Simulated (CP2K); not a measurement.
**CH6Cl2InP (SMILES [CH3][In-]([PH3+])([Cl])[Cl]) at PM6**

Aim: the vertical electron affinity of CH6Cl2InP at PM6, from 2 runs. 

Program for the calculation: CP2K 2026.2.

3 further runs of the same task are left out: 1 that didn't finish, 2 set aside as unsound or not needed.

### Step 1. The structure to begin with

The species is CH6Cl2InP (11 atoms), meant as a singlet with charge 0. SMILES: `[CH3][In-]([PH3+])([Cl])[Cl]`. The shape comes from a force field and isn't a relaxed structure.

Bond lengths: C1–In2 2.163 Å, In2–P3 2.451 Å, In2–Cl4 2.356 Å, In2–Cl5 2.385 Å, C1–H6 1.113 Å, C1–H7 1.160 Å, C1–H8 1.072 Å, P3–H9 1.455 Å, P3–H10 1.428 Å, P3–H11 1.400 Å. Some angles: C1–In2–P3 107.7°, C1–In2–Cl4 111.3°, C1–In2–Cl5 111.2°, P3–In2–Cl4 108.0°, P3–In2–Cl5 109.6°, Cl4–In2–Cl5 108.9°, In2–C1–H6 110.5°, In2–C1–H7 107.7°, In2–C1–H8 111.2°, In2–P3–H9 110.7°.

### Step 2. Energy and forces at PM6

molecule.xyz reads:

```xyz
11

C     -1.732600     0.201700     0.744500
In    -0.232300     0.231500    -0.813800
P      1.884700    -0.508900     0.174300
Cl    -0.780500    -1.252900    -2.559300
Cl     0.029800     2.423300    -1.716400
H     -2.596600    -0.431200     0.440700
H     -2.160700     1.275400     0.843100
H     -1.303500    -0.063400     1.690900
H      1.727400    -0.764400     1.598000
H      2.881700     0.507900     0.063700
H      2.348000    -1.675900    -0.445200
```

molecule.inp reads:

```
&GLOBAL
    PROJECT molecule
    RUN_TYPE ENERGY_FORCE
    PRINT_LEVEL MEDIUM
&END GLOBAL
&FORCE_EVAL
    METHOD QS
    &DFT
        &QS
            METHOD PM6
            EPS_DEFAULT 1.0E-10
            &SE
                &COULOMB
                    CUTOFF [angstrom] 50
                    RC_RANGE [angstrom] 0
                &END COULOMB
                &EXCHANGE
                    CUTOFF [angstrom] 50
                    RC_RANGE [angstrom] 0
                &END EXCHANGE
            &END SE
        &END QS
        &POISSON
            PERIODIC NONE
            POISSON_SOLVER ANALYTIC
        &END POISSON
        &SCF
            SCF_GUESS ATOMIC
            EPS_SCF 1.0E-06
            MAX_SCF 100
            ADDED_MOS 8
            &DIAGONALIZATION
                ALGORITHM STANDARD
            &END DIAGONALIZATION
            &MIXING
                METHOD DIRECT_P_MIXING
                ALPHA 0.4
            &END MIXING
        &END SCF
        &PRINT
            &MOMENTS
                PERIODIC F
                REFERENCE COM
                MAX_MOMENT 1
            &END MOMENTS
            &MO ON
                ENERGIES T
                OCCUPATION_NUMBERS T
                NDIGITS 6
                &EACH
                    QS_SCF 0
                &END EACH
                ADD_LAST NUMERIC
            &END MO
            &HIRSHFELD OFF
            &END HIRSHFELD
        &END PRINT
    &END DFT
    &SUBSYS
        &CELL
            ABC 17.5 16.1 16.3
            PERIODIC NONE
        &END CELL
        &TOPOLOGY
            COORD_FILE_NAME molecule.xyz
            COORD_FILE_FORMAT XYZ
            &CENTER_COORDINATES
            &END CENTER_COORDINATES
        &END TOPOLOGY
    &END SUBSYS
    &PRINT
        &FORCES ON
        &END FORCES
    &END PRINT
&END FORCE_EVAL
```

Run with:

```bash
$ OMP_NUM_THREADS=1 cp2k.psmp molecule.inp > molecule.out
```

Log:

```text
CP2K| version string:                                       CP2K version 2026.2
[...]
 GLOBAL| Method name                                                        CP2K
[...]
 GLOBAL| Run type                                                   ENERGY_FORCE
[...]
                             - Atoms:                                         11
[...]
                             - Spherical basis functions:                     41
[...]
 Number of electrons:                                                         32
[...]
     1 P_Mix/Diag. 0.40E+00    0.0     0.84579138       -28.0712736527 -2.81E+01
[...]
    16 DIIS/Diag.  0.16E-06    0.0     0.00000036       -33.6918688492 -1.21E-11
  *** SCF run converged in    16 steps ***
  Core-core repulsion energy [eV]:                           1827.48804276108467
  Core Hamiltonian energy [eV]:                             -1455.72469294251187
  Two-electron integral energy [eV]:                        -2577.13145183665301
  Electronic energy [eV]:                                   -2744.29041886083814
  Total energy [eV]:                                         -916.80237609975370
  Atomic reference energy [eV]:                               910.04949097571512
  Heat of formation [kcal/mol]:                              -155.72524274429219
[...]
 SE_DIPOLE| Moment [Debye]         -7.63888852       3.47288761      -7.25539331
 SE_DIPOLE| Derivative [a.u.]       0.00000000       0.00000000       0.00000000
 ENERGY| Total FORCE_EVAL ( QS ) energy [hartree]            -33.691868849179109
 FORCES| Atomic forces [hartree/bohr]
 FORCES|   Atom     x               y               z               |f|
 FORCES|      1 -1.62922394E-02  2.76530628E-02 -5.72950906E-03   3.26030094E-02
 FORCES|      2  1.18874370E-01 -4.11462558E-02  7.99619666E-02   1.49057192E-01
 FORCES|      3 -1.58069234E-01  6.71095449E-02 -5.07168362E-02   1.79058010E-01
 FORCES|      4  1.09558145E-03 -7.13388341E-03 -7.09492813E-03   1.01208002E-02
 FORCES|      5  3.92319294E-03 -8.35230004E-04  8.32946389E-04   4.09668789E-03
 FORCES|      6  1.64242525E-02  6.33492137E-03  4.52085678E-03   1.81748575E-02
 FORCES|      7  1.42504996E-02 -3.04054789E-02 -5.00512771E-03   3.39502752E-02
 FORCES|      8 -2.38855553E-03 -3.45234505E-03 -9.54321082E-04   4.30518439E-03
 FORCES|      9  5.49393987E-04 -1.39062495E-03 -3.29645192E-03   3.61970535E-03
 FORCES|     10  1.00460753E-02  6.72990372E-03 -1.77097295E-03   1.22209483E-02
 FORCES|     11  1.15866623E-02 -2.34636147E-02 -1.07476226E-02   2.82896333E-02
 FORCES| Sum    -1.42247325E-16  2.77555756E-17  4.64905892E-16
 FORCES| Total atomic force                                       4.86972444E-16
[...]
```

Wall time 0.42 s (1 thread of Arm Neoverse N1, shared host); peak memory 0.14 GiB.

### Step 3. The doublet anion at the same level

molecule.xyz is that of step 2.

gas.inp reads:

```
&GLOBAL
  PROJECT gas
  RUN_TYPE ENERGY_FORCE
  PRINT_LEVEL MEDIUM
&END GLOBAL

&FORCE_EVAL
  METHOD QUICKSTEP
  &DFT
    CHARGE -1
    MULTIPLICITY 2
    SPIN_POLARIZED T
    &QS
      METHOD PM6
      EPS_DEFAULT 1.0E-10
      &SE
        &COULOMB
          CUTOFF [angstrom] 50
          RC_RANGE [angstrom] 0
        &END COULOMB
        &EXCHANGE
          CUTOFF [angstrom] 50
          RC_RANGE [angstrom] 0
        &END EXCHANGE
      &END SE
    &END QS
    &POISSON
      PERIODIC NONE
      POISSON_SOLVER ANALYTIC
    &END POISSON
    &SCF
      SCF_GUESS ATOMIC
      EPS_SCF 1.0E-06
      MAX_SCF 80
      &DIAGONALIZATION
        ALGORITHM STANDARD
      &END DIAGONALIZATION
      &MIXING
        METHOD DIRECT_P_MIXING
        ALPHA 0.4
      &END MIXING
    &END SCF
    &PRINT
      &MOMENTS
        PERIODIC F
        REFERENCE COM
        MAX_MOMENT 1
      &END MOMENTS
      &MO ON
        ENERGIES T
        OCCUPATION_NUMBERS T
        NDIGITS 6
        &EACH
          QS_SCF 0
        &END EACH
        ADD_LAST NUMERIC
      &END MO
      &HIRSHFELD OFF
      &END HIRSHFELD
    &END PRINT
  &END DFT
  &SUBSYS
    &CELL
      ABC 17.5 16.1 16.3
      PERIODIC NONE
    &END CELL
    &TOPOLOGY
      COORD_FILE_NAME molecule.xyz
      COORD_FILE_FORMAT XYZ
      &CENTER_COORDINATES
      &END CENTER_COORDINATES
    &END TOPOLOGY
  &END SUBSYS
  &PRINT
    &FORCES ON
    &END FORCES
  &END PRINT
&END FORCE_EVAL
```

Run with:

```bash
$ OMP_NUM_THREADS=1 cp2k.psmp -i gas.inp -o gas.out
```

Log:

```text
CP2K| version string:                                       CP2K version 2026.2
[...]
 GLOBAL| Method name                                                        CP2K
[...]
 GLOBAL| Run type                                                   ENERGY_FORCE
[...]
                             - Atoms:                                         11
[...]
                             - Spherical basis functions:                     41
[...]
 Number of electrons:                                                         17
[...]
     1 P_Mix/Diag. 0.40E+00    0.0     0.56491492       -26.7637786055 -2.68E+01
[...]
    33 DIIS/Diag.  0.33E-06    0.0     0.00000081       -33.7278794452 -2.17E-12
  *** SCF run converged in    33 steps ***
  Core-core repulsion energy [eV]:                           1827.48804276108467
  Core Hamiltonian energy [eV]:                             -1491.77517088954642
  Two-electron integral energy [eV]:                        -2506.99029224699552
  Electronic energy [eV]:                                   -2745.27031701304395
  Total energy [eV]:                                         -917.78227425195939
  Atomic reference energy [eV]:                               910.04949097571512
  Heat of formation [kcal/mol]:                              -178.32223274397629
[...]
 SE_DIPOLE| Moment [Debye]         -5.38234102       3.29187183      -7.65035575
 SE_DIPOLE| Derivative [a.u.]       0.00000000       0.00000000       0.00000000
 ENERGY| Total FORCE_EVAL ( QS ) energy [hartree]            -33.727879445237548
 FORCES| Atomic forces [hartree/bohr]
 FORCES|   Atom     x               y               z               |f|
 FORCES|      1 -3.18800178E-02  2.89648741E-02 -3.37065214E-04   4.30745061E-02
 FORCES|      2  1.15194955E-01 -3.97623984E-02  8.19870099E-02   1.46876805E-01
 FORCES|      3 -1.34784704E-01  5.55588159E-02 -2.96877855E-02   1.48778570E-01
 FORCES|      4 -1.51205045E-02 -2.79489055E-02 -2.81048085E-02   4.24222964E-02
 FORCES|      5 -6.66675681E-04  3.35111957E-02 -9.27084046E-03   3.47763307E-02
 FORCES|      6  1.84495488E-02  7.07284794E-03  4.91495923E-03   2.03609394E-02
 FORCES|      7  1.59621509E-02 -3.18597710E-02 -5.54740227E-03   3.60639563E-02
 FORCES|      8 -6.42543652E-04 -3.27491638E-03 -3.82107303E-03   5.07331635E-03
 FORCES|      9  9.20502103E-03 -3.83335886E-03 -1.74716221E-03   1.01232222E-02
 FORCES|     10  1.02327279E-02  3.34985974E-03 -4.96423034E-04   1.07785303E-02
 FORCES|     11  1.40500417E-02 -2.17782432E-02 -7.88940886E-03   2.70912960E-02
 FORCES| Sum    -5.34294831E-16  2.70616862E-16 -2.77555756E-16
 FORCES| Total atomic force                                       6.60107302E-16
[...]
```

Wall time 0.54 s (1 thread of Arm Neoverse N1, shared host); peak memory 0.14 GiB.

### Step 4. Results

At PM6:

| quantity | value |
| --- | --- |
| singlet CH6Cl2InP: total energy | -33.69187 Eh |
| singlet CH6Cl2InP: dipole moment | 11.09 D |
| singlet CH6Cl2InP: HOMO energy | -10.09 eV |
| singlet CH6Cl2InP: LUMO energy | -0.14 eV |
| singlet CH6Cl2InP: HOMO–LUMO gap | 9.94 eV |
| singlet CH6Cl2InP: heat of formation at this unrelaxed shape | -155.7 kcal/mol |
| singlet CH6Cl2InP: largest force on an atom | 9.208 eV/Å |
| doublet anion: total energy | -33.72788 Eh |
| doublet anion: HOMO energy (highest over α and β) | -1.71 eV |
| doublet anion: heat of formation at this unrelaxed shape | -178.3 kcal/mol |
| doublet anion: largest force on an atom | 7.651 eV/Å |
| vertical electron affinity (to the doublet anion) | 0.980 eV |

At fixed nuclei the extra electron is bound by 0.98 eV (94.5 kJ/mol). A minimal valence basis can't be trusted even for the sign of an electron affinity.
